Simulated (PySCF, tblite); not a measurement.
**C₆H₆B₂Cl₂: geometry, infrared bands and NMR shifts**

What infrared bands and NMR shifts should C₆H₆B₂Cl₂ (`C=C1C=CBC=C1B(Cl)Cl`) show?

Programs: tblite 0.8.0 and PySCF 2.14.0, with density-fitted response routines of our own. Each step states its level of theory. These are calculated values for one molecule in the gas phase, unless marked as measured. Atoms count from 0, in the outputs and in this text.

## 1. The molecule as given

16 atoms, charge 0, multiplicity 1; geometry from: force field or distance geometry start.

Bonds of the start (Å): C0–C1 1.35, C1–C2 1.48, C2–C3 1.35, C3–B4 1.55, B4–C5 1.56, C5–C6 1.35, C6–B7 1.60, B7–Cl8 1.85, B7–Cl9 1.84, C6–C1 1.51, C0–H10 1.09, C0–H11 1.07, C2–H12 1.09, C3–H13 1.08, B4–H14 1.19, C5–H15 1.09.

## 2. Relaxing the molecule with GFN2-xTB

What the job is given:

```
{"job": {"kind": "relax", "xc": "GFN2-xTB", "basis": "xTB"}, "charge": 0, "multiplicity": 1}
C      0.333600    -2.128100    -0.332600
C     -0.128000    -0.885500    -0.079700
C     -1.585700    -0.701600     0.068900
C     -2.154600     0.522000     0.073100
B     -1.258700     1.784200    -0.012400
C      0.282700     1.548500    -0.025300
C      0.798800     0.305900    -0.013500
B      2.380100     0.152000     0.129800
Cl     3.095000    -1.132400     1.255600
Cl     3.505900     1.476100    -0.470100
H     -0.361400    -2.965200    -0.396800
H      1.362100    -2.333500    -0.531100
H     -2.251100    -1.561800     0.128400
H     -3.224000     0.619700     0.155400
H     -1.721900     2.881700     0.005000
H      0.919600     2.426800     0.033800
```

Launch:

```sh
OMP_NUM_THREADS=1 python probes_run.py task.json out
```

The driver reads the jobs from task.json and runs them one after another.

The program printed:

```text
step      E/eV     max force
  0    -746.86673    1.889
  1    -747.01037    1.541
  2    -747.16129    0.787
  3    -747.20585    0.906
  4    -747.23360    0.585
  5    -747.24654    0.340
  6    -747.25432    0.232
  7    -747.25891    0.228
  8    -747.26220    0.160
  9    -747.26451    0.133
 10    -747.26606    0.083
 11    -747.26697    0.058
 12    -747.26751    0.053
 13    -747.26789    0.071
 14    -747.26830    0.068
 15    -747.26877    0.072
 16    -747.26917    0.059
 17    -747.26941    0.045
 18    -747.26958    0.043
 19    -747.26978    0.042
 20    -747.27003    0.056
 21    -747.27027    0.048
 22    -747.27045    0.032
 23    -747.27057    0.025
 24    -747.27065    0.023
 25    -747.27071    0.020
 26    -747.27076    0.016
 27    -747.27080    0.015
 28    -747.27084    0.017
 29    -747.27088    0.018
 30    -747.27091    0.014
 31    -747.27094    0.019
 32    -747.27099    0.022
 33    -747.27106    0.026
 34    -747.27115    0.029
 35    -747.27123    0.021
 36    -747.27129    0.019
 37    -747.27134    0.018
 38    -747.27139    0.019
 39    -747.27144    0.018
 40    -747.27148    0.015
 41    -747.27152    0.013
 42    -747.27154    0.013
 43    -747.27157    0.013
 44    -747.27159    0.011
 45    -747.27160    0.012
 46    -747.27163    0.014
 47    -747.27165    0.014
 48    -747.27168    0.011
 49    -747.27169    0.008
```

Step by step: (not every step is listed)

```
step  energy from step 0 (eV)  largest force (eV/Å)
   0                   0.0000                1.8888
   1                  -0.1436                1.5405
   2                  -0.2946                0.7867
   3                  -0.3391                0.9061
   4                  -0.3669                0.5849
   5                  -0.3798                0.3404
   6                  -0.3876                0.2323
   7                  -0.3922                0.2278
   8                  -0.3955                0.1600
  11                  -0.4002                0.0580
  14                  -0.4016                0.0677
  17                  -0.4027                0.0454
  20                  -0.4033                0.0559
  23                  -0.4038                0.0249
  26                  -0.4040                0.0161
  29                  -0.4042                0.0180
  32                  -0.4043                0.0220
  35                  -0.4045                0.0215
  38                  -0.4047                0.0188
  41                  -0.4048                0.0130
  44                  -0.4049                0.0107
  45                  -0.4049                0.0121
  46                  -0.4049                0.0136
  47                  -0.4049                0.0139
  48                  -0.4049                0.0113
  49                  -0.4050                0.0083
```

Close pairs (by a distance rule), those that changed most:

```
  bond  before (Å)  after (Å)  change (Å)
B7–Cl8       1.852      1.728      -0.124
B7–Cl9       1.839      1.722      -0.116
 C1–C6       1.511      1.469      -0.042
 C6–B7       1.595      1.566      -0.029
 C1–C2       1.477      1.452      -0.024
B4–H14       1.191      1.170      -0.022
 C5–C6       1.346      1.362      +0.017
 C3–B4       1.550      1.534      -0.017
```

The end geometry stands in the next job.

## 3. Vibrational analysis with GFN2-xTB

What the job is given:

```
{"job": {"kind": "ir", "xc": "GFN2-xTB", "basis": "xTB"}, "charge": 0, "multiplicity": 1}
C      0.343969    -2.091987    -0.348789
C     -0.115382    -0.856565    -0.076510
C     -1.548084    -0.664409     0.064686
C     -2.133193     0.546314     0.119880
B     -1.273986     1.811450     0.006212
C      0.247338     1.553869     0.002352
C      0.783967     0.301763     0.001457
B      2.330020     0.145965     0.194126
Cl     3.011471    -1.070690     1.213754
Cl     3.412789     1.293916    -0.495819
H     -0.329856    -2.930295    -0.420182
H      1.383816    -2.299371    -0.526443
H     -2.133642    -1.576631     0.083429
H     -3.212681     0.575816     0.205269
H     -1.721264     2.889147    -0.074762
H      0.947119     2.380651     0.039929
```

The program printed:

```text
mode    cm-1     km/mol
  1      31.7      0.39
  2      56.2      0.42
  3     121.7      0.54
  4     139.7      1.79
  5     201.5      2.42
  6     229.7      0.47
  7     250.9      1.62
  8     322.1      1.81
  9     364.4      1.01
 10     405.7      2.66
 11     459.1      7.09
 12     499.0      4.97
 13     555.6      3.33
 14     564.5      6.87
 15     658.3     18.99
 16     711.7     43.46
 17     754.0     77.84
 18     775.4     10.84
 19     813.7     36.23
 20     818.1     29.22
 21     874.9     37.06
 22     902.3     13.80
 23     915.2     10.51
 24     932.5     33.98
 25     958.8      4.20
 26     961.3      8.95
 27    1087.1    122.63
 28    1156.6     69.46
 29    1222.4     40.64
 30    1261.0     34.89
 31    1333.8     29.08
 32    1371.8      3.27
 33    1407.5      2.89
 34    1524.9      5.99
 35    1598.5     28.33
 36    1602.9     38.24
 37    2651.6    198.66
 38    3025.8     25.72
 39    3040.8     55.83
 40    3049.7     92.47
 41    3102.8      9.00
 42    3147.3     22.23
```

The strongest bands and the atoms that carry them (share of the mass-weighted mode):

```
cm⁻¹  km/mol                                atoms
 712    43.5  H14 22 %, C1 21 %, B4 20 %, C6 11 %
 754    77.8                              B7 66 %
1087   122.6                     C6 38 %, B7 30 %
1157    69.5          H12 28 %, H13 22 %, B4 15 %
1222    40.6          B4 40 %, H13 26 %, H15 14 %
2652   198.7                             H14 92 %
3041    55.8                             H15 92 %
3050    92.5                   H13 81 %, H12 11 %
```

## 4. Shielding tensors: PBE0/pcSseg-1

Same as in step 3 but for these lines:

```diff
@@ -1,2 +1,2 @@
-{"job": {"kind": "ir", "xc": "GFN2-xTB", "basis": "xTB"}, "charge": 0, "multiplicity": 1}
+{"job": {"kind": "nmr", "xc": "PBE0", "basis": "pcSseg-1"}, "charge": 0, "multiplicity": 1}
 C      0.343969    -2.091987    -0.348789
```

Level: GIAO PBE0/pcSseg-1 NMR shielding, non-relativistic, gas phase.

The program printed:

```text
coarse grid: 15656 points
cycle   1  E = -1201.5489948774  dE =  1.560e+00  |g| = 4.550e-01  |ddm| = 4.020e+00
cycle   2  E = -1201.4447979330  dE =  1.042e-01  |g| = 7.455e-01  |ddm| = 1.304e+00
cycle   3  E = -1201.6046044971  dE = -1.598e-01  |g| = 1.745e-01  |ddm| = 9.533e-01
cycle   4  E = -1201.6130552075  dE = -8.451e-03  |g| = 4.673e-02  |ddm| = 2.084e-01
cycle   5  E = -1201.6136474469  dE = -5.922e-04  |g| = 1.332e-02  |ddm| = 6.410e-02
cycle   6  E = -1201.6136986522  dE = -5.121e-05  |g| = 4.058e-03  |ddm| = 2.134e-02
cycle   7  E = -1201.6137026205  dE = -3.968e-06  |g| = 1.663e-03  |ddm| = 6.506e-03
final grid: 145392 points
cycle   8  E = -1201.6671410493  dE = -4.155e-05  |g| = 8.644e-03  |ddm| = 4.288e-02
cycle   9  E = -1201.6671269034  dE =  1.415e-05  |g| = 1.106e-02  |ddm| = 2.333e-02
cycle  10  E = -1201.6671598107  dE = -3.291e-05  |g| = 2.469e-03  |ddm| = 1.506e-02
cycle  11  E = -1201.6671612810  dE = -1.470e-06  |g| = 5.593e-04  |ddm| = 2.596e-03
cycle  12  E = -1201.6671613490  dE = -6.796e-08  |g| = 2.256e-04  |ddm| = 6.914e-04
cycle  13  E = -1201.6671613633  dE = -1.433e-08  |g| = 5.338e-05  |ddm| = 2.575e-04
cycle  14  E = -1201.6671613641  dE = -8.176e-10  |g| = 1.153e-05  |ddm| = 6.576e-05
converged SCF energy = -1201.6671613641

GIAO shielding tensors (ppm)
atom      isotropic    diamagn.    paramagn.     s11        s22        s33       span
  0 C       35.605     253.724    -218.119    -62.314     19.029    150.101    212.415
  1 C       36.253     259.003    -222.751    -74.927     11.011    172.674    247.602
  2 C       28.671     252.237    -223.566    -88.000     28.950    145.064    233.064
  3 C       41.743     256.832    -215.088    -84.214     24.581    184.862    269.076
  4 B       51.339     191.493    -140.154      5.691     14.707    133.619    127.928
  5 C       26.923     253.830    -226.907   -100.104      1.669    179.202    279.306
  6 C       23.930     257.519    -233.589    -83.338      1.157    153.971    237.309
  7 B       43.488     191.862    -148.374     11.963     28.915     89.586     77.624
  8 Cl     645.241    1147.522    -502.281    396.953    651.194    887.577    490.625
  9 Cl     679.371    1146.857    -467.486    397.920    739.272    900.920    502.999
 10 H       25.029      30.585      -5.556     22.442     24.649     27.995      5.554
 11 H       24.761      31.642      -6.882     20.274     24.053     29.955      9.680
 12 H       23.949      31.682      -7.733     21.232     22.614     28.000      6.769
 13 H       24.098      29.574      -5.476     21.584     23.263     27.449      5.865
 14 H       25.272      29.739      -4.467     22.730     25.508     27.578      4.848
 15 H       23.460      31.194      -7.735     17.981     21.978     30.421     12.440
```

Run time: 55 s. Hardware: 1 thread of Arm Neoverse V2, shared host; peak memory 0.96 GiB.

The references, computed at this level on geometries of the same kind, shield at (ppm): ¹H TMS 31.72, ¹³C TMS 186.9, ¹¹B BF3·OEt2 100.1, ³⁵Cl HCl 950. Their shielding less the atom's gives the shift. The references are single molecules in the gas phase. Atoms listed in one row are averaged.

```
   atoms                                              environment  σ (ppm)  δ (ppm)  δ scaled to CDCl3
      C6                          fully substituted alkene carbon     23.9    163.0              157.2
      C5                                                alkene CH     26.9    160.0              154.2
      C2                                                alkene CH     28.7    158.3              152.5
      C0                                     terminal =CH2 carbon     35.6    151.3              145.8
      C1                          fully substituted alkene carbon     36.3    150.7              145.1
      C3                                                alkene CH     41.7    145.2              139.8
     H15                                 hydrogen on an alkene CH    23.46     8.26               7.89
     H12                                 hydrogen on an alkene CH    23.95     7.77               7.43
     H13                                 hydrogen on an alkene CH    24.10     7.62               7.29
     H11                       hydrogen on a terminal =CH2 carbon    24.76     6.96               6.66
     H10                       hydrogen on a terminal =CH2 carbon    25.03     6.69               6.41
     H14  hydrogen on a boron bonded to 2 C, in a 6-membered ring    25.27     6.45                  –
      B7                                  boron bonded to C, 2 Cl     43.5     56.6                  –
      B4             boron bonded to 2 C, H, in a 6-membered ring     51.3     48.7                  –
Cl8, Cl9                                     chlorine bonded to B      662      287                  –
```

The scaled column applies a straight-line fit of computed shieldings to shifts measured in CDCl3, with any fitted terms for Cl, Br or S neighbours (root-mean-square error 0.16 ppm for H, 1.9 ppm for C).

The run also stored atomic charges by several schemes (e):

```
   atoms  Mulliken    IAO  Hirshfeld  ESP fit
      C0     -0.02  -0.24      -0.05    -0.34
      C1     -0.31   0.01       0.00    -0.06
      C2      0.01  -0.09      -0.02     0.01
      C3     -0.32  -0.27      -0.12    -0.43
      B4      0.45   0.07       0.11     0.46
      C5     -0.28  -0.22      -0.10    -0.46
      C6     -0.25  -0.11      -0.07     0.22
      B7      0.53   0.12       0.16     0.15
Cl8, Cl9     -0.17  -0.03      -0.04    -0.10
```

Mayer bond orders: C0–C1 1.82, C1–C2 1.12, C2–C3 1.77, C3–B4 1.03, B4–C5 0.99, C5–C6 1.77, C6–B7 0.97, B7–Cl8 1.15, B7–Cl9 1.17, C6–C1 1.05.

Ring of atoms C1, C2, C3, B4, C5, C6: NICS(0) 2.2, NICS(1) -3.6, NICS(1)zz -4.9 ppm (means of both faces).

Orbitals, density, ELF and potential are computed afterwards from the orbital file.

Frontier orbitals at PBE0/pcSseg-1, with the share of their density that lies nearest to each atom:

```
orbital  energy (eV)                                       lies on
   HOMO        -7.63      C0, C3 about 23 % each; C1 14 %; B4 10 %
   LUMO        -3.08  B4 20 %; C0 19 %; C2, C5, C6 about 10 % each
```

ELF in a plane through or near 13 of the atoms.

Ten even steps from ' ' (0.00) to '@' (1.00):
```
                                                        
                                                        
              ..                                        
        ..--==++++--    ..**++..      ..::..            
      ::++##%%%%%%##..  @@@@@@**    ++@@@@@@++          
      ==##@@%%++%%##....@@@@@@##..::%%@@@@@@@@::        
      --**%%##**%%**..  **%%++**##++%%@@@@@@@@::        
          ::++##++--++--**++==--@@::##==##++..          
          ..::::--::@@++==%%##++++--++%%==..            
    ..--====++**--++%%++::**==    ++##++**####==        
    ..--++**++++::::::**@@%%**--::**::::%%@@@@@@--      
      ::==++--..    ..==::%%..@@--==%%++%%@@@@@@--      
        ....  ..##@@****@@++++##::::++::..++%%==        
              **@@@@**..==--..::@@@@@@++                
              ==**++**@@@@%%::  @@@@@@%%                
                    **@@@@@@**  ::@@@@==                
                    ==@@@@%%--                          
                        ..                              
                                                        
                                                        
```
The map spans 11.6 Å across and 11.0 Å up, centred on the molecule. Atoms in the plane (x, y in Å): C0 (-1.0, -1.9), C1 (-0.2, -0.9), C2 (1.2, -1.1), C3 (2.2, -0.2), B4 (1.8, 1.3), C5 (0.3, 1.5), C6 (-0.6, 0.5), B7 (-2.2, 0.9), H10 (-0.6, -2.9), H12 (1.5, -2.2), H13 (3.2, -0.5), H14 (2.6, 2.2), H15 (-0.1, 2.6).

On the surface of density 0.002 e/bohr³ the electrostatic potential runs from -0.40 V near Cl9 to 1.32 V near H10.

## 5. What came out

| quantity | value |
| --- | --- |
| strongest single infrared mode (GFN2-xTB) | 2652 cm⁻¹, 199 km/mol |
| zero-point energy (GFN2-xTB) | 65.6 kcal/mol |
| ¹³C shifts against TMS (PBE0/pcSseg-1) | 163.0, 160.0, 158.3, 151.3, 150.7, 145.2 ppm |
| ¹H shifts against TMS (PBE0/pcSseg-1) | 8.26, 7.77, 7.62, 6.96, 6.69, 6.45 ppm |
| ¹¹B shifts against BF3·OEt2 (PBE0/pcSseg-1) | 56.6, 48.7 ppm |
| ³⁵Cl shifts against HCl (PBE0/pcSseg-1, means over atoms taken as alike) | 287 ppm |
| surface potential, least and greatest | -0.40 V and 1.32 V |

**Reading.** The optimisation took 49 steps and gained 0.405 eV; among the close pairs (by a distance rule), B7–Cl8 changed most, from 1.852 to 1.728 Å. No mode is imaginary among the 42: a minimum at this level. The strongest single mode, at 2652 cm⁻¹, moves mainly H14. GFN2-xTB is a fitted tight-binding method: band positions and strengths are rough. Its intensities can rank the bands wrongly. At PBE0/pcSseg-1: The widest tensor belongs to Cl8, Cl9: span 497 ppm, with a paramagnetic part of -485 ppm. At PBE0/pcSseg-1, counted by nearest atom on the grid, the HOMO lies on C0, C3 about 23 % each; C1 14 %, the LUMO on B4 20 %; C0 19 %.
